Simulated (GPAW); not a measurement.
Here is a GPAW 26.7.0 calculation.

run.py

```python
import numpy as np
from ase import Atoms
from ase.dft.bandgap import bandgap
from ase.io import write
from ase.units import GPa
from ase.parallel import parprint
from gpaw import GPAW, PW

atoms = Atoms(['Na', 'Tb', 'Tb', 'Sc', 'Sc', 'Fe', 'O', 'O', 'O', 'O', 'O', 'O', 'O', 'O', 'O'],
              cell=[[5.42601, 0.00044, -0.00037],
                    [2.63439, 4.75129, -0.0002],
                    [0.00358, 0.01148, 7.038]],
              scaled_positions=[[0.01358, 0.98502, 0.00321],
                                [0.71442, 0.67452, 0.33371],
                                [0.34092, 0.3984, 0.62116],
                                [0.67388, 0.64947, 0.85487],
                                [0.32576, 0.34142, 0.14575],
                                [0.01123, 0.01834, 0.50155],
                                [0.88505, 0.77301, 0.62903],
                                [0.14182, 0.23756, 0.3959],
                                [0.1208, 0.73894, 0.30933],
                                [0.38073, 0.79651, 0.59719],
                                [0.65394, 0.24328, 0.37272],
                                [0.53381, 0.94447, 0.06074],
                                [0.93976, 0.42977, 0.06078],
                                [0.38988, 0.51683, 0.91722],
                                [0.87441, 0.25246, 0.69685]],
              pbc=True)
atoms.set_initial_magnetic_moments([0.0, 6.0, 6.0, 0.0, 0.0, 3.0, 0.0, 0.0, 0.0, 0.0, 0.0, 0.0, 0.0, 0.0, 0.0])

calc = GPAW(mode=PW(800),
            xc='PBE',
            kpts={'size': (4, 4, 3), 'gamma': True},
            occupations={'name': 'fermi-dirac', 'width': 0.05},
            nbands=113,
            convergence={'density': 1e-05, 'energy': 1e-05},
            maxiter=150,
            txt='gpaw.txt')
atoms.calc = calc
energy = atoms.get_potential_energy()
forces = atoms.get_forces()
stress = atoms.get_stress()
calc.write('gs.gpw')
write('result.traj', atoms)
parprint(f'Energy: {energy:.6f} eV')
parprint('Forces (eV/A):')
parprint(forces.round(4))
parprint('Stress (GPa):', (stress / GPa).round(3))
parprint('Moments:', calc.get_magnetic_moments().round(3))
parprint('Fermi level:', round(calc.get_fermi_level(), 4), 'eV')
parprint(f'Gap: {bandgap(calc)[0]:.4f} eV, direct: {bandgap(calc, direct=True)[0]:.4f} eV')

dense = calc.fixed_density(kpts={'size': (6, 6, 4), 'gamma': True}, update_fermi_level=True,
                           nbands=157, convergence={'bands': 'CBM+6.0', 'eigenstates': 1e-6}, txt='dos.txt')
ef = dense.get_fermi_level()
dos = dense.dos(shift_fermi_level=False)
energies = np.linspace(ef - 14, ef + 6, 401)
spins = [0, 1]
columns = [energies] + [dos.raw_dos(energies, spin=s, width=0.1) for s in spins]
for symbol, l in [('Fe', 0), ('Fe', 1), ('Fe', 2), ('Na', 0), ('Na', 1), ('O', 0), ('O', 1), ('Sc', 0), ('Sc', 1), ('Sc', 2), ('Tb', 0), ('Tb', 1), ('Tb', 2), ('Tb', 3)]:
    for s in spins:
        columns.append(sum(dos.raw_pdos(energies, a=a.index, l=l, spin=s, width=0.1)
                           for a in atoms if a.symbol == symbol))
np.savetxt('dos.dat', np.array(columns).T, fmt='%.4f')
parprint('Fermi level on the dense mesh:', round(ef, 4), 'eV')
```

Potentials or basis: GPAW PAW data sets (gpaw-data 1.2.1), pw.

Command:

```console
$ OMP_NUM_THREADS=1 mpirun -n 4 gpaw python run.py
```

Task: Estimate the largest force.

Result: 0.911 eV/Å.

Task: Predict the band gap on the k mesh.

Result: 0.07 eV, direct.

Task: Estimate the site moments.

Result: Na +0.00; Tb +5.98, +5.99; Sc -0.00; Fe +1.99; O +0.05, +0.07, +0.04, +0.02, +0.03, +0.13 μB.

States per cell in windows of 0.5 eV (zero at the valence-band top; states under -8 eV left out):
```tsv
from (eV)	up	down
-8.0	0.00	0.00
-7.5	0.00	0.00
-7.0	0.00	0.00
-6.5	0.10	0.00
-6.0	3.11	0.52
-5.5	2.87	2.30
-5.0	12.33	2.56
-4.5	4.16	2.99
-4.0	3.07	2.61
-3.5	3.47	3.40
-3.0	2.75	2.78
-2.5	3.81	3.47
-2.0	4.26	3.87
-1.5	3.89	2.48
-1.0	0.17	0.00
-0.5	0.00	1.25
0.0	0.00	13.67
0.5	0.21	2.08
1.0	1.65	0.00
1.5	0.14	0.27
2.0	0.00	1.73
2.5	0.00	0.00
3.0	0.13	0.00
3.5	2.08	1.65
4.0	2.58	2.40
4.5	2.19	2.01
5.0	2.49	1.48
5.5	2.34	2.21
```

Caveat: one-centre terms of the f shell are cut off; the magnetic or orbital state may not be the lowest; spin-orbit coupling is left out, which moves the levels of the heavy elements; an odd mesh through Γ misses points on the zone boundary, where band edges often lie; a cell with one magnetic atom can't hold antiferromagnetic order, which such compounds often take; without U or exact exchange the f levels are misplaced, which can close gaps and shift moments and volumes. The state reached can hang on the start; a lower one may exist.

Time and hardware: the GPAW run behind this (15 atoms in its input) needed 21 min of wall time on 4 MPI ranks of Intel Xeon 6975P-C (Granite Rapids). The host was shared with other jobs, which can slow a run.
